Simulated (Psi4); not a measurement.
# A workflow on Li2F2 ((LiF)2 ring), part 2 of 2

Psi4 1.11. The steps go on from the part before.

## Step 4: The energy at CCSD(T)/def2-TZVP (run 3)

File input.in:

```
memory 1600 MB

molecule molecule1 {
  0 1
  Li
  F 1 1.72909
  Li 2 1.728972 1 83.15159
  F 1 1.729029 2 96.84795 3 0.00135
}

set reference rhf
set scf_type pk
set num_frozen_docc 2

e_tot, wfn = energy("ccsd(t)/def2-TZVP", return_wfn=True)
```

On the command line:

```console
psi4 -i input.in -o input.out -n 1
```

input.out (excerpt; [...] marks lines left out):

```text
[...]
  Running in c1 symmetry.
[...]
  Nuclear repulsion =   51.698159746446194
[...]
  Multiplicity = 1
[...]
  Nalpha       = 12
  Nbeta        = 12
[...]
    Number of basis functions: 90
[...]
   @RHF iter   1:  -213.91913693308948   -1.23349e+00   7.47136e-03 DIIS/ADIIS
[...]
   @RHF iter  10:  -214.06912370966961   -7.10543e-13   5.04088e-09 DIIS
[...]
    Orbital Energies [Eh]
    ---------------------
    Doubly Occupied:
       1A    -26.151185     2A    -26.151179     3A     -2.398009
       4A     -2.395283     5A     -1.427815     6A     -1.421850
       7A     -0.563576     8A     -0.541040     9A     -0.533442
      10A     -0.530194    11A     -0.512511    12A     -0.511823
[...]
  @RHF Final Energy:  -214.06912370966961
   => Energetics <=
    Nuclear Repulsion Energy =             51.6981597464461942
    One-Electron Energy =                -405.2587533621639295
    Two-Electron Energy =                 139.4914699060481098
    Total Energy =                       -214.0691237096696113
[...]
 Multipole Moments:
 ------------------------------------------------------------------------------------
     Multipole            Electronic (a.u.)      Nuclear  (a.u.)        Total (a.u.)
 ------------------------------------------------------------------------------------
 L = 1.  Multiply by 2.5417464519 to convert [e a0] to [Debye]
 Dipole X            :          0.0000800           -0.0000181            0.0000620
 Dipole Y            :          0.0001272           -0.0000260            0.0001012
 Dipole Z            :         -0.0000151            0.0000031           -0.0000120
 Magnitude           :                                                    0.0001192
[...]
      * MP2 total energy                      = -214.675961573797935
[...]
      * CCSD total energy                     = -214.682207342987994
[...]
      * CCSD(T) total energy                  = -214.695451753225655
[...]
```

It took 39 s on 1 thread of Intel Xeon Platinum 8259CL at 2.50GHz (Skylake/Cascade Lake), shared host; peak memory 0.76 GiB.

## Step 5: The excited states at TD-B3LYP/6-31G (density fitting, save jk yes) (run 4)

File f2li2.xyz:

```xyz
4
F2Li2
Li     0.731926     0.650107     0.598837
F      0.162742     0.765733    -1.029786
Li    -0.731893    -0.649595    -0.598719
F     -0.162713    -0.765291     1.029893
```

File job.py:

```python
import psi4

psi4.set_memory(1600000000)
psi4.set_num_threads(1)
psi4.core.set_output_file('f2li2.out', False)

with open('f2li2.xyz') as f:
    atoms = ''.join(f.readlines()[2:])
geom = psi4.geometry('0 1\n' + atoms + '')

options = {'basis': '6-31G', 'save_jk': True}
psi4.set_options(options)

from psi4.driver.procrouting.response.scf_response import tdscf_excitations
e_tot, wfn = psi4.energy("b3lyp", molecule=geom, return_wfn=True)
states = tdscf_excitations(wfn, states=4, tda=False)
for k, s in enumerate(states, 1):
    print(f"root {k}: {s['EXCITATION ENERGY'] * 27.211386:.4f} eV  f = {s['OSCILLATOR STRENGTH (LEN)']:.4f}  {s['SYMMETRY']}")
print(f'b3lyp energy: {e_tot:.10f} Eh')
```

On the command line:

```console
python job.py
```

f2li2.out:

```text
=> Loading Basis Set <=

    Name: 6-31G
    Role: ORBITAL
    Keyword: BASIS

         ---------------------------------------------------------
                                   SCF
                              RKS Reference
                        1 Threads,   1525 MiB Core
         ---------------------------------------------------------

  ==> Geometry <==

    Molecular point group: c1
    Full point group: C1

    Geometry (in Angstrom), charge = 0, multiplicity = 1:

       Center              X                  Y                   Z               Mass
    ------------   -----------------  -----------------  -----------------  -----------------
         LI           0.731910960606     0.649876560610     0.598782016667     7.016003436600
         F            0.162726960606     0.765502560610    -1.029840983333    18.998403162730
         LI          -0.731908039394    -0.649825439390    -0.598773983333     7.016003436600
         F           -0.162728039394    -0.765521439390     1.029838016667    18.998403162730

  Running in c1 symmetry.

  Rotational constants: A =      0.91253  B =      0.26518  C =      0.20547 [cm^-1]
  Rotational constants: A =  27356.82454  B =   7949.85193  C =   6159.81809 [MHz]
  Nuclear repulsion =   51.698162470587164

  Charge       = 0
  Multiplicity = 1
  Electrons    = 24
  Nalpha       = 12
  Nbeta        = 12

  ==> Algorithm <==

  SCF Algorithm Type is DF.
  DIIS enabled.
  MOM disabled.
  Fractional occupation disabled.
  Guess Type is SAD.
  Energy threshold   = 1.00e-06
  Density threshold  = 1.00e-06
  Integral threshold = 1.00e-12

  ==> Primary Basis <==

  Basis Set: 6-31G
    Blend: 6-31G
    Number of shells: 20
    Number of basis functions: 36
    Number of Cartesian functions: 36
    Spherical Harmonics?: false
    Max angular momentum: 1

  ==> DFT Potential <==

   => LibXC <=

    Version 7.1.2

   => Composite Functional: B3LYP <=

    B3LYP Hyb-GGA Exchange-Correlation Functional

    Deriv               =              1
    GGA                 =           TRUE
    Meta                =          FALSE

    Exchange Hybrid     =           TRUE
    MP2 Hybrid          =          FALSE

   => Exchange Functionals <=

    0.0800   Slater exchange
    0.7200         Becke 88

   => Exact (HF) Exchange <=

    0.2000               HF

   => Correlation Functionals <=

    0.1900   Vosko, Wilk & Nusair (VWN5_RPA)
    0.8100   Lee, Yang & Parr

   => LibXC Density Thresholds  <==

    XC_HYB_GGA_XC_B3LYP:  1.00E-15

   => Molecular Quadrature <=

    Radial Scheme          =       TREUTLER
    Pruning Scheme         =           NONE
    Nuclear Scheme         =       TREUTLER

    Blocking Scheme        =         OCTREE
    BS radius alpha        =              1
    Pruning alpha          =              1
    Radial Points          =             75
    Spherical Points       =            302
    Total Points           =          86984
    Total Blocks           =            740
    Max Points             =            256
    Max Functions          =             35
    Weights Tolerance      =       1.00E-15

   => Loading Basis Set <=

    Name: (6-31G AUX)
    Role: JKFIT
    Keyword: DF_BASIS_SCF

  ==> Integral Setup <==

  DFHelper Memory: AOs need 0.004 GiB; user supplied 1.039 GiB.
  SCF_SUBTYPE=INCORE selected. In-core MEM_DF algorithm will be used.
  Using in-core AOs.

  ==> MemDFJK: Density-Fitted J/K Matrices <==

    J tasked:                   Yes
    K tasked:                   Yes
    wK tasked:                   No
    Memory [MiB]:              1063
    Algorithm:                 Core
    Schwarz Cutoff:           1E-12
    Mask sparsity (%):       0.1543
    Fitting Condition:        1E-10

   => Auxiliary Basis Set <=

  Basis Set: (6-31G AUX)
    Blend: CC-PVDZ-JKFIT + DEF2-UNIVERSAL-JKFIT
    Number of shells: 82
    Number of basis functions: 282
    Number of Cartesian functions: 282
    Spherical Harmonics?: false
    Max angular momentum: 3

  Cached 100.0% of DFT collocation blocks in 0.079 [GiB].

  Minimum eigenvalue in the overlap matrix is 1.9701202191E-03.
  Reciprocal condition number of the overlap matrix is 4.3808897133E-04.
    Using symmetric orthogonalization.

  ==> Pre-Iterations <==

  SCF Guess: Superposition of Atomic Densities via on-the-fly atomic UHF (no occupation information).

   -------------------------
    Irrep   Nso     Nmo
   -------------------------
     A         36      36
   -------------------------
    Total      36      36
   -------------------------

  ==> Iterations <==

                           Total Energy        Delta E     RMS |[F,P]|

   @DF-RKS iter SAD:  -213.97849432381176   -2.13978e+02   0.00000e+00
   @DF-RKS iter   1:  -214.68584478640039   -7.07350e-01   2.29387e-02 ADIIS/DIIS
   @DF-RKS iter   2:  -213.89977041888781    7.86074e-01   4.75511e-02 ADIIS/DIIS
   @DF-RKS iter   3:  -214.91503516886900   -1.01526e+00   4.65493e-03 ADIIS/DIIS
   @DF-RKS iter   4:  -214.92314532173006   -8.11015e-03   1.71267e-04 ADIIS/DIIS
   @DF-RKS iter   5:  -214.92315694765060   -1.16259e-05   1.60408e-05 DIIS
   @DF-RKS iter   6:  -214.92315705307391   -1.05423e-07   1.07162e-06 DIIS
   @DF-RKS iter   7:  -214.92315705342983   -3.55925e-10   5.77355e-07 DIIS
  Energy and wave function converged.

  ==> Post-Iterations <==

   Electrons on quadrature grid:
      Ntotal   =   23.9998295745 ; deviation = -1.704e-04

    Orbital Energies [Eh]
    ---------------------

    Doubly Occupied:

       1A    -24.565794     2A    -24.565774     3A     -1.965425
       4A     -1.962856     5A     -1.035083     6A     -1.029032
       7A     -0.335222     8A     -0.327844     9A     -0.319749
      10A     -0.314963    11A     -0.291224    12A     -0.291185

    Virtual:

      13A     -0.025576    14A     -0.007074    15A      0.030370
      16A      0.051474    17A      0.052496    18A      0.069817
      19A      0.081710    20A      0.106867    21A      0.154553
      22A      0.158342    23A      0.186489    24A      0.201878
      25A      0.217977    26A      0.275525    27A      0.296660
      28A      0.748862    29A      1.261159    30A      1.309548
      31A      1.377099    32A      1.408657    33A      1.518930
      34A      1.542383    35A      1.787425    36A      1.928060

    Final Occupation by Irrep:
              A
    DOCC [    12 ]
    NA   [    12 ]
    NB   [    12 ]

  @DF-RKS Final Energy:  -214.92315705342983

   => Energetics <=

    Nuclear Repulsion Energy =             51.6981624705871639
    One-Electron Energy =                -404.7572440381998717
    Two-Electron Energy =                 158.3009876163775971
    DFT Exchange-Correlation Energy =     -20.1650631021947540
    Empirical Dispersion Energy =           0.0000000000000000
    VV10 Nonlocal Energy =                  0.0000000000000000
    Total Energy =                       -214.9231570534298328

Computation Completed

Properties will be evaluated at   0.000000,   0.000000,   0.000000 [a0]

Properties computed using the SCF density matrix

 Multipole Moments:

 ------------------------------------------------------------------------------------
     Multipole            Electronic (a.u.)      Nuclear  (a.u.)        Total (a.u.)
 ------------------------------------------------------------------------------------

 L = 1.  Multiply by 2.5417464519 to convert [e a0] to [Debye]
 Dipole X            :          0.0000137           -0.0000018            0.0000120
 Dipole Y            :          0.0001367           -0.0000313            0.0001054
 Dipole Z            :          0.0000263           -0.0000049            0.0000214
 Magnitude           :                                                    0.0001083

 ------------------------------------------------------------------------------------

	total time  =          2 seconds =       0.03 minutes

******************************************************************************************
**********                               WARNING                                **********
**********       The names of excited state variables changed between 1.5       **********
**********     and 1.6. For a quick solution, remove the symmetry specifier     **********
**********   from the variable name. For full details, see 'Notes on Psivars'   **********
**********                        in the documentation.                         **********
******************************************************************************************

         ---------------------------------------------------------
                         TDSCF excitation energies
         ---------------------------------------------------------

  ==> Options <==

     Residual threshold  : 1.0000e-04
     Initial guess       : denominators
     Reference           : RHF
     Solver type         : RPA (Hamiltonian)

  ==> Requested Excitations <==

      4 singlet states with A symmetry

  ==> Seeking the lowest 4 singlet states with A symmetry

                        Generalized Hamiltonian Solver

  ==> Options <==

    Max number of iterations        = 60
    Eigenvector tolerance           = 1.0000e-04
    Max number of expansion vectors = 800

  => Iterations <=
                              Max[D[value]]     Max[|R|]   # vectors
  HamiltonianSolver iter   1:   2.50651e-01  3.73733e-02     16
  HamiltonianSolver iter   2:   1.18481e-03  1.44185e-02     24
  HamiltonianSolver iter   3:   2.41818e-05  3.90406e-03     32
  HamiltonianSolver iter   4:   1.27758e-06  1.07259e-03     40
  HamiltonianSolver iter   5:   6.31359e-08  4.32832e-04     48
  HamiltonianSolver iter   6:   8.58738e-09  9.52394e-05     54      Converged

******************************************************************************************
**********                               WARNING                                **********
**********  Length-gauge rotatory strengths are **NOT** gauge-origin invariant  **********
******************************************************************************************

                                    Excitation Energy         Total Energy        Oscillator Strength             Rotatory Strength
     #   Sym: GS->ES (Trans)        au              eV              au          au (length)    au (velocity)    au (length)    au (velocity)
    ---- -------------------- --------------- --------------- --------------- --------------- --------------- --------------- ---------------
     1        A->A (1 A)       0.22865         6.22188        -214.69451       0.0156          0.0221         -0.0000         -0.0000
     2        A->A (1 A)       0.22883         6.22684        -214.69432       0.0000          0.0000          0.0000          0.0000
     3        A->A (1 A)       0.24870         6.76734        -214.67446       0.0000          0.0000         -0.0000         -0.0000
     4        A->A (1 A)       0.24946         6.78810        -214.67370       0.0000          0.0000          0.0000          0.0000

Contributing excitations and de-excitations
Only contributions with abs(coeff) > 1.00e-01 will be printed:

Excited State    1 (1 A):   0.22865 au   199.27 nm f = 0.0156
  Sums of squares: Xssq =  1.000050e+00; Yssq =  4.974533e-05; Xssq - Yssq =  1.000000e+00
     11a  ->  13a     0.997121 (99.425%)

Excited State    2 (1 A):   0.22883 au   199.11 nm f = 0.0000
  Sums of squares: Xssq =  1.000036e+00; Yssq =  3.606796e-05; Xssq - Yssq =  1.000000e+00
     12a  ->  13a    -0.995966 (99.195%)

Excited State    3 (1 A):   0.24870 au   183.21 nm f = 0.0000
  Sums of squares: Xssq =  1.000033e+00; Yssq =  3.329128e-05; Xssq - Yssq =  1.000000e+00
     11a  ->  14a     0.996163 (99.234%)

Excited State    4 (1 A):   0.24946 au   182.65 nm f = 0.0000
  Sums of squares: Xssq =  1.000024e+00; Yssq =  2.431354e-05; Xssq - Yssq =  1.000000e+00
     12a  ->  14a     0.995045 (99.011%)

******************************************************************************************
**********                               WARNING                                **********
**********       The names of excited state variables changed between 1.5       **********
**********     and 1.6. For a quick solution, remove the symmetry specifier     **********
**********   from the variable name. For full details, see 'Notes on Psivars'   **********
**********                        in the documentation.                         **********
******************************************************************************************
```

Standard output:

```text
root 1: 6.2219 eV  f = 0.0156  A
root 2: 6.2268 eV  f = 0.0000  A
root 3: 6.7673 eV  f = 0.0000  A
root 4: 6.7881 eV  f = 0.0000  A
b3lyp energy: -214.9231570534 Eh
```

Run time: 8.1 s. Hardware: 1 thread of Intel Xeon Platinum 8259CL at 2.50GHz (Skylake/Cascade Lake), shared host; peak memory 0.28 GiB.

The roots found:

| excited state | energy (eV) | strength | label |
| --- | --- | --- | --- |
| 1 | 6.222 | 0.0156 | A 1 |
| 2 | 6.227 | 0.0000 | A 1 |
| 3 | 6.767 | 0.0000 | A 1 |
| 4 | 6.788 | 0.0000 | A 1 |

## Step 6: Results

What follows sums up all 2 parts.

```
                                                                         quantity             value
                               run 1, B3LYP-D3(BJ)/6-31G: total energy at the end     -214.92632 Eh
                                         run 1, B3LYP-D3(BJ)/6-31G: dipole moment            0.00 D
                                           run 1, B3LYP-D3(BJ)/6-31G: HOMO energy          -7.92 eV
                                           run 1, B3LYP-D3(BJ)/6-31G: LUMO energy          -0.70 eV
                                         run 1, B3LYP-D3(BJ)/6-31G: HOMO–LUMO gap           7.23 eV
                                     run 1, B3LYP-D3(BJ)/6-31G: dispersion energy      -8.31 kJ/mol
                            run 2, B3LYP-D3(BJ)/6-31G: lowest harmonic wavenumber          298 cm⁻¹
                           run 2, B3LYP-D3(BJ)/6-31G: highest harmonic wavenumber          714 cm⁻¹
                                     run 2, B3LYP-D3(BJ)/6-31G: zero-point energy       19.4 kJ/mol
run 2, B3LYP-D3(BJ)/6-31G: ideal-gas entropy at 600 K (symmetry number 4 as used)  73.8 cal/(mol K)
                                           run 3, CCSD(T)/def2-TZVP: total energy     -214.69545 Eh
                    run 3, CCSD(T)/def2-TZVP: HOMO energy (Hartree–Fock orbitals)         -13.93 eV
                    run 3, CCSD(T)/def2-TZVP: LUMO energy (Hartree–Fock orbitals)           0.95 eV
                  run 3, CCSD(T)/def2-TZVP: HOMO–LUMO gap (Hartree–Fock orbitals)          14.88 eV
            run 3, CCSD(T)/def2-TZVP: correlation energy (2 core orbitals frozen)        -626.3 mEh
                                         run 3, CCSD(T)/def2-TZVP: (T) correction        -13.24 mEh
                                          run 3, CCSD(T)/def2-TZVP: T1 diagnostic             0.010
                         run 4, TD-B3LYP/6-31G: ground-state or mean-field energy     -214.92316 Eh
                   run 4, TD-B3LYP/6-31G: dipole moment (B3LYP Kohn–Sham density)            0.00 D
                    run 4, TD-B3LYP/6-31G: HOMO energy (B3LYP Kohn–Sham orbitals)          -7.92 eV
                    run 4, TD-B3LYP/6-31G: LUMO energy (B3LYP Kohn–Sham orbitals)          -0.70 eV
                  run 4, TD-B3LYP/6-31G: HOMO–LUMO gap (B3LYP Kohn–Sham orbitals)           7.23 eV
                                  run 4, TD-B3LYP/6-31G: lowest excitation energy           6.22 eV
```

What this shows: The optimisation (run 1, B3LYP-D3(BJ)/6-31G) took 6 steps and changed the energy by -0.022 eV. All 6 modes (run 2, B3LYP-D3(BJ)/6-31G) are real, so the shape is a minimum at this level. The triples (run 3, CCSD(T)/def2-TZVP) make up 2.1 % of the correlation energy. The brightest of the 4 transitions from the ground state lies at 6.22 eV (199 nm, f = 0.016). The basis has no diffuse functions, so Rydberg states are missing or pushed up, and the true lowest state may lie lower.
